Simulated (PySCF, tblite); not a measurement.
# C₃H₈ClGeN: geometry, infrared bands and NMR shifts

What infrared bands and NMR shifts should C₃H₈ClGeN (`C=C[CH2][Ge@H]([NH2])[Cl]`) show?

Programs: tblite 0.8.0 and PySCF 2.14.0, with density-fitted response routines of our own. Each step states its level of theory. These are calculated values for one molecule in the gas phase, unless marked as measured. Atoms count from 0, in the outputs and in this text.

### 1 Starting geometry

14 atoms, charge 0, multiplicity 1; geometry from: force field or distance geometry start.

Bonds of the start (Å): C0–C1 1.34, C1–C2 1.47, C2–Ge3 1.94, Ge3–N4 1.86, Ge3–Cl5 2.18, C0–H6 1.08, C0–H7 1.10, C1–H8 1.10, C2–H9 1.13, C2–H10 1.11, Ge3–H11 1.55, N4–H12 1.04, N4–H13 1.03.

### 2 Relaxing the molecule with GFN2-xTB

Job settings and geometry (Å):

```
{"job": {"kind": "relax", "xc": "GFN2-xTB", "basis": "xTB"}, "charge": 0, "multiplicity": 1}
C      1.921900     1.049000     0.440800
C      1.338700    -0.121000     0.168700
C      0.367900    -0.311100    -0.918800
Ge    -1.305600    -0.916100    -0.138200
N     -2.179700     0.506100     0.678200
Cl    -0.818400    -2.397300     1.390400
H      2.629800     1.179900     1.240400
H      1.652900     1.923700    -0.171200
H      1.612300    -0.981800     0.788400
H      0.168600     0.648300    -1.471800
H      0.742000    -1.103000    -1.593500
H     -2.205500    -1.545100    -1.226300
H     -2.217000     1.348900     0.066600
H     -1.708600     0.719100     1.564200
```

The run is started by

```
> OMP_NUM_THREADS=1 python probes_run.py task.json out
```

The driver reads the jobs from task.json and runs them one after another.

What it wrote:

```text
step      E/eV     max force
  0    -541.56427    1.638
  1    -541.65716    1.089
  2    -541.70081    0.678
  3    -541.72854    0.430
  4    -541.74782    0.412
  5    -541.75984    0.330
  6    -541.77171    0.433
  7    -541.78197    0.440
  8    -541.79429    0.350
  9    -541.80432    0.296
 10    -541.81106    0.186
 11    -541.81512    0.149
 12    -541.81857    0.168
 13    -541.82182    0.164
 14    -541.82418    0.138
 15    -541.82573    0.091
 16    -541.82705    0.118
 17    -541.82849    0.102
 18    -541.82999    0.116
 19    -541.83156    0.113
 20    -541.83347    0.155
 21    -541.83591    0.166
 22    -541.83860    0.164
 23    -541.84091    0.151
 24    -541.84250    0.093
 25    -541.84364    0.108
 26    -541.84472    0.084
 27    -541.84576    0.109
 28    -541.84656    0.083
 29    -541.84707    0.052
 30    -541.84736    0.045
 31    -541.84759    0.043
 32    -541.84783    0.047
 33    -541.84806    0.049
 34    -541.84820    0.035
 35    -541.84827    0.018
 36    -541.84832    0.019
 37    -541.84840    0.026
 38    -541.84850    0.034
 39    -541.84861    0.029
 40    -541.84869    0.023
 41    -541.84876    0.020
 42    -541.84882    0.019
 43    -541.84888    0.019
 44    -541.84893    0.022
 45    -541.84897    0.015
 46    -541.84900    0.014
 47    -541.84904    0.017
 48    -541.84908    0.023
 49    -541.84914    0.025
 50    -541.84919    0.016
 51    -541.84924    0.017
 52    -541.84929    0.022
 53    -541.84934    0.032
 54    -541.84940    0.028
 55    -541.84946    0.017
 56    -541.84949    0.017
 57    -541.84952    0.022
 58    -541.84955    0.030
 59    -541.84960    0.026
 60    -541.84963    0.013
 61    -541.84965    0.012
 62    -541.84968    0.017
 63    -541.84972    0.032
 64    -541.84979    0.039
 65    -541.84987    0.032
 66    -541.84992    0.018
 67    -541.84995    0.016
 68    -541.84999    0.019
 69    -541.85004    0.029
 70    -541.85012    0.029
 71    -541.85020    0.025
 72    -541.85028    0.024
 73    -541.85038    0.032
 74    -541.85051    0.036
 75    -541.85063    0.031
 76    -541.85071    0.024
 77    -541.85077    0.019
 78    -541.85085    0.026
 79    -541.85094    0.034
 80    -541.85102    0.025
 81    -541.85107    0.014
 82    -541.85109    0.010
 83    -541.85110    0.012
 84    -541.85112    0.011
 85    -541.85114    0.008
```

Relaxation path: (not every step is listed)

```csv
step,energy from step 0 (eV),largest force (eV/Å)
0,0.0000,1.6380
1,-0.0929,1.0891
2,-0.1365,0.6778
3,-0.1643,0.4295
4,-0.1836,0.4119
5,-0.1956,0.3300
6,-0.2074,0.4325
7,-0.2177,0.4401
8,-0.2300,0.3499
15,-0.2615,0.0914
22,-0.2743,0.1637
29,-0.2828,0.0519
36,-0.2840,0.0193
43,-0.2846,0.0185
50,-0.2849,0.0158
57,-0.2853,0.0216
64,-0.2855,0.0393
71,-0.2859,0.0252
78,-0.2866,0.0262
80,-0.2867,0.0254
81,-0.2868,0.0140
82,-0.2868,0.0105
83,-0.2868,0.0122
84,-0.2869,0.0114
85,-0.2869,0.0076
```

Close pairs (by a distance rule), those that changed most:

```csv
bond,before (Å),after (Å),change (Å)
C2–Ge3,1.943,2.027,+0.084
Ge3–Cl5,2.184,2.103,-0.080
Ge3–N4,1.858,1.819,-0.039
C2–H9,1.125,1.089,-0.036
N4–H12,1.042,1.009,-0.033
C0–H7,1.101,1.079,-0.022
Ge3–H11,1.546,1.524,-0.022
C2–H10,1.106,1.089,-0.017
```

The next job starts from the end point, and lists it.

### 3 Harmonic vibrations with GFN2-xTB

Job settings and geometry (Å):

```
{"job": {"kind": "ir", "xc": "GFN2-xTB", "basis": "xTB"}, "charge": 0, "multiplicity": 1}
C      1.859611     1.123635     0.435172
C      1.468991    -0.101230     0.125800
C      0.501918    -0.426011    -0.950997
Ge    -1.313877    -0.865125    -0.163227
N     -2.140153     0.465868     0.760829
Cl    -1.095741    -2.398180     1.259845
H      2.552912     1.316208     1.235841
H      1.515178     1.983214    -0.118194
H      1.830841    -0.947188     0.696214
H      0.380659     0.414854    -1.633007
H      0.836415    -1.292211    -1.520047
H     -2.324804    -1.303941    -1.215404
H     -2.347023     1.315311     0.256788
H     -1.725604     0.714324     1.648298
```

What it wrote:

```text
mode    cm-1     km/mol
  1      34.0      1.08
  2      61.4      0.79
  3     103.4      6.95
  4     151.4     12.23
  5     155.6     15.38
  6     173.6     10.30
  7     245.1      8.17
  8     365.8     31.53
  9     396.7     13.28
 10     479.9      2.18
 11     528.2    242.79
 12     604.3    127.33
 13     614.6     88.30
 14     657.6     56.35
 15     693.5    125.18
 16     754.7     33.35
 17     788.8    147.39
 18     882.4     10.70
 19     949.8     10.17
 20    1013.2     12.75
 21    1036.7     22.18
 22    1146.9     28.97
 23    1181.2      7.97
 24    1289.1      1.42
 25    1407.9      5.26
 26    1443.0      1.80
 27    1485.6     37.55
 28    1701.6     15.69
 29    1814.6    478.56
 30    2979.2     27.58
 31    2982.3     13.45
 32    3051.2     32.50
 33    3089.0     31.77
 34    3124.8     41.38
 35    3427.9      4.10
 36    3460.5      2.34
```

The strongest bands and the atoms that carry them (share of the mass-weighted mode):

```csv
cm⁻¹,km/mol,atoms
528,242.8,"N4 38 %, H13 27 %, H12 20 %"
604,127.3,H11 83 %
615,88.3,"H11 46 %, H13 12 %, N4 12 %"
658,56.4,"N4 33 %, H12 29 %, H11 11 %"
694,125.2,"H11 29 %, C1 16 %, C2 16 %"
789,147.4,"H13 27 %, H12 23 %, H11 17 %"
1815,478.6,H11 98 %
3125,41.4,"H6 77 %, H7 12 %"
```

### 4 Nuclear shieldings: PBE0/pcSseg-1

Settings changed since step 3:

```diff
@@ -1,2 +1,2 @@
-{"job": {"kind": "ir", "xc": "GFN2-xTB", "basis": "xTB"}, "charge": 0, "multiplicity": 1}
+{"job": {"kind": "nmr", "xc": "PBE0", "basis": "pcSseg-1"}, "charge": 0, "multiplicity": 1}
 C      1.859611     1.123635     0.435172
```

With the program's defaults for keys left out, this is: GIAO PBE0/pcSseg-1 NMR shielding, non-relativistic, gas phase.

What it wrote:

```text
coarse grid: 54168 points
cycle   1  E = -2710.1246511434  dE = -1.416e-01  |g| = 1.019e+00  |ddm| = 3.432e+00
cycle   2  E = -2710.0480997946  dE =  7.655e-02  |g| = 1.178e+00  |ddm| = 1.345e+00
cycle   3  E = -2710.2380020577  dE = -1.899e-01  |g| = 1.223e-01  |ddm| = 8.708e-01
cycle   4  E = -2710.2404049679  dE = -2.403e-03  |g| = 6.400e-02  |ddm| = 1.426e-01
cycle   5  E = -2710.2413108241  dE = -9.059e-04  |g| = 1.113e-02  |ddm| = 5.722e-02
cycle   6  E = -2710.2413394922  dE = -2.867e-05  |g| = 3.743e-03  |ddm| = 1.197e-02
cycle   7  E = -2710.2413425860  dE = -3.094e-06  |g| = 1.179e-03  |ddm| = 3.659e-03
final grid: 112376 points
cycle   8  E = -2710.2413497380  dE =  3.556e-07  |g| = 1.755e-03  |ddm| = 2.873e-03
cycle   9  E = -2710.2413485319  dE =  1.206e-06  |g| = 2.835e-03  |ddm| = 3.841e-03
cycle  10  E = -2710.2413504944  dE = -1.963e-06  |g| = 2.043e-04  |ddm| = 2.274e-03
cycle  11  E = -2710.2413505047  dE = -1.029e-08  |g| = 4.138e-05  |ddm| = 2.109e-04
cycle  12  E = -2710.2413505050  dE = -3.402e-10  |g| = 5.832e-06  |ddm| = 3.501e-05
converged SCF energy = -2710.2413505050

GIAO shielding tensors (ppm)
atom      isotropic    diamagn.    paramagn.     s11        s22        s33       span
  0 C       66.153     254.835    -188.682    -45.336     87.073    156.722    202.058
  1 C       45.873     256.913    -211.040    -76.893     48.335    166.177    243.069
  2 C      149.003     252.490    -103.487    130.243    152.459    164.306     34.063
  3 Ge    1275.445    2754.910   -1479.466   1158.779   1308.475   1359.080    200.302
  4 N      250.998     321.144     -70.146    203.235    251.093    298.665     95.430
  5 Cl     991.056    1149.016    -157.960    898.166   1025.373   1049.628    151.462
  6 H       26.436      29.908      -3.472     23.222     25.356     30.730      7.509
  7 H       26.467      32.441      -5.974     22.502     25.734     31.166      8.664
  8 H       25.358      31.883      -6.525     22.499     24.089     29.486      6.987
  9 H       29.874      32.659      -2.785     26.120     28.266     35.236      9.116
 10 H       29.343      30.485      -1.142     25.686     27.440     34.902      9.215
 11 H       25.872      27.470      -1.598     19.583     19.951     38.081     18.498
 12 H       31.889      32.443      -0.555     23.851     26.078     45.736     21.886
 13 H       30.946      32.924      -1.978     23.822     27.136     41.880     18.058
```

Wall time 29 s (1 thread of Arm Neoverse V2, shared host); peak memory 0.77 GiB.

Shifts follow as δ = σ(reference) − σ, with reference shieldings (ppm) from runs at the same level and on the same kind of geometry: 1H TMS 31.72, 13C TMS 186.9, 15N NH3 267.7, 73Ge GeMe4 1331, 35Cl HCl 950. The references are single molecules in the gas phase, so shifts against H2O, NH3, PH3, H3PO4 or CFCl3 are not on the usual liquid scales and can be off by tens of ppm. Atoms listed in one row are averaged.

```csv
atoms,environment,σ (ppm),δ (ppm)
C1,alkene CH,45.9,141.1
C0,terminal =CH2 carbon,66.2,120.8
C2,allylic sp3 CH2 bonded to Ge,149.0,37.9
H8,hydrogen on an alkene CH,25.36,6.36
H11,"hydrogen on a germanium bonded to C, Cl, N",25.87,5.85
H6,hydrogen on a terminal =CH2 carbon,26.44,5.28
H7,hydrogen on a terminal =CH2 carbon,26.47,5.25
H10,hydrogen on an allylic sp3 CH2 bonded to Ge,29.34,2.37
H9,hydrogen on an allylic sp3 CH2 bonded to Ge,29.87,1.84
"H12, H13",hydrogen on a nitrogen bonded to Ge,31.42,0.30
Ge3,"germanium bonded to C, Cl, N, H",1275,56
N4,"nitrogen bonded to Ge, 2 H",251.0,16.7
Cl5,chlorine bonded to Ge,991,-41
```

Charges from the same density, by scheme (e):

```csv
atoms,Mulliken,IAO,Hirshfeld,ESP fit
C0,-0.15,-0.34,-0.11,-0.60
C1,-0.23,-0.13,-0.05,0.12
C2,-0.43,-0.52,-0.15,-0.53
Ge3,0.80,0.93,0.42,0.61
N4,-0.65,-0.80,-0.33,-0.97
Cl5,-0.34,-0.32,-0.16,-0.22
```

Mayer bond orders: C0–C1 1.96, C1–C2 1.04, C2–Ge3 0.88, Ge3–N4 1.00, Ge3–Cl5 0.95.

Orbitals, density, ELF and potential are computed afterwards from the orbital file.

Frontier orbitals at PBE0/pcSseg-1, with the share of their density that lies nearest to each atom:

```csv
orbital,energy (eV),lies on
HOMO,-7.04,"C0 22 %; N4 21 %; C1, C2 about 13 % each"
LUMO,0.02,"C0, C1 about 26 % each; Ge3 8 %; 4 H atoms about 8 % each"
```

ELF in a plane through or near 5 of the atoms.

Ten even steps from ' ' (0.00) to '@' (1.00):
```
                                                        
                                                        
                                                        
                                                        
                                  ==**==..              
              ::++**::        ..==@@@@@@++..            
            ::##@@@@##..      ::++@@@@@@**::..          
            ++%%@@@@@@::      ::==**##**--::..          
          ..++%%@@@@**        ..::----::....            
          ::==++**++..    ....::::::::..                
          --++++==--..==++****++--..::**%%%%##--        
          --++++==::--**==::####==::--@@@@@@@@%%..      
          ..::--::..--++::..++**====##@@@@@@@@@@..      
                    ::%%@@@@##--....**@@@@@@@@**        
                    ==@@@@@@@@::    ::%%@@@@##..        
                    --@@@@@@@@..      ....              
                      ==**##--                          
                                                        
                                                        
                                                        
```
The map spans 10.9 Å across and 9.4 Å up, centred on the molecule. Atoms in the plane (x, y in Å): C2 (-0.3, -1.0), H7 (-2.0, 1.1), H10 (-0.4, -2.1), H11 (2.6, -1.1), H12 (1.8, 1.8).

log10 of the density (e/Å³) in the same plane.

Values, 10 rows by 14 columns:
```
-4.0 -4.0 -4.0 -4.0 -4.0 -4.0 -4.0 -4.0 -4.0 -4.0 -4.0 -4.0 -4.0 -4.0
-4.0 -4.0 -4.0 -4.0 -4.0 -4.0 -4.0 -4.0 -3.6 -3.3 -3.6 -4.0 -4.0 -4.0
-4.0 -4.0 -3.8 -3.0 -2.6 -2.7 -3.2 -3.0 -2.0 -1.4 -1.9 -2.9 -4.0 -4.0
-4.0 -3.7 -2.6 -1.5 -0.7 -1.1 -2.1 -2.0 -0.9  0.3 -0.8 -1.9 -3.6 -4.0
-4.0 -3.2 -2.1 -0.8  0.1 -0.5 -1.5 -1.5 -0.9 -0.5 -1.1 -1.9 -3.2 -4.0
-4.0 -3.4 -2.3 -1.3 -0.8 -0.6 -0.2 -0.3 -0.5 -0.3 -0.6 -1.4 -2.6 -3.8
-4.0 -4.0 -2.9 -2.0 -1.4 -0.6  0.3  0.0 -0.6 -0.4  0.2 -1.0 -2.5 -3.7
-4.0 -4.0 -4.0 -3.1 -2.4 -1.2 -0.1 -0.6 -1.5 -1.6 -1.4 -1.9 -3.0 -4.0
-4.0 -4.0 -4.0 -4.0 -3.6 -2.5 -1.8 -2.0 -2.7 -3.0 -3.0 -3.4 -4.0 -4.0
-4.0 -4.0 -4.0 -4.0 -4.0 -4.0 -3.8 -3.9 -4.0 -4.0 -4.0 -4.0 -4.0 -4.0
```
The map spans 10.9 Å across and 9.4 Å up, centred on the molecule. Atoms in the plane (x, y in Å): C2 (-0.3, -1.0), H7 (-2.0, 1.1), H10 (-0.4, -2.1), H11 (2.6, -1.1), H12 (1.8, 1.8).

On the surface of density 0.002 e/bohr³ the electrostatic potential runs from -1.38 V near N4 to 1.60 V near H12.

### 5 Results

| quantity | value |
| --- | --- |
| strongest single infrared mode (GFN2-xTB) | 1815 cm⁻¹, 479 km/mol |
| zero-point energy (GFN2-xTB) | 63.3 kcal/mol |
| 13C shifts against TMS (PBE0/pcSseg-1) | 141.1, 120.8, 37.9 ppm |
| 1H shifts against TMS (PBE0/pcSseg-1, means over atoms taken as alike) | 6.36, 5.85, 5.28, 5.25, 2.37, 1.84, 0.30 ppm |
| 73Ge shifts against GeMe4 (PBE0/pcSseg-1) | 56 ppm |
| 15N shifts against NH3 (PBE0/pcSseg-1) | 16.7 ppm |
| 35Cl shifts against HCl (PBE0/pcSseg-1) | -41 ppm |
| surface potential, least and greatest | -1.38 V and 1.60 V |

Relaxing lowered the energy by 0.287 eV in 85 steps; the close pair that moved most is C2–Ge3, from 1.943 to 2.027 Å. No mode is imaginary among the 36: a minimum at this level. The strongest single mode, at 1815 cm⁻¹, moves mainly H11. Unscaled tight-binding wavenumbers are off by several per cent, some by more. Its intensities can rank the bands wrongly. The most deshielded carbon is C1 (alkene CH), at 141.1 ppm: an sp2 carbon of a C=C bond. The most deshielded hydrogen is H8 (hydrogen on an alkene CH), at 6.36 ppm: a vinylic proton, deshielded by the sp2 carbon and the C=C anisotropy. At PBE0/pcSseg-1: Shielding is most anisotropic at C1 (span 243 ppm, paramagnetic term -211 ppm). Spin-orbit coupling is left out, which matters for shieldings and couplings at and beside the heavy atoms.
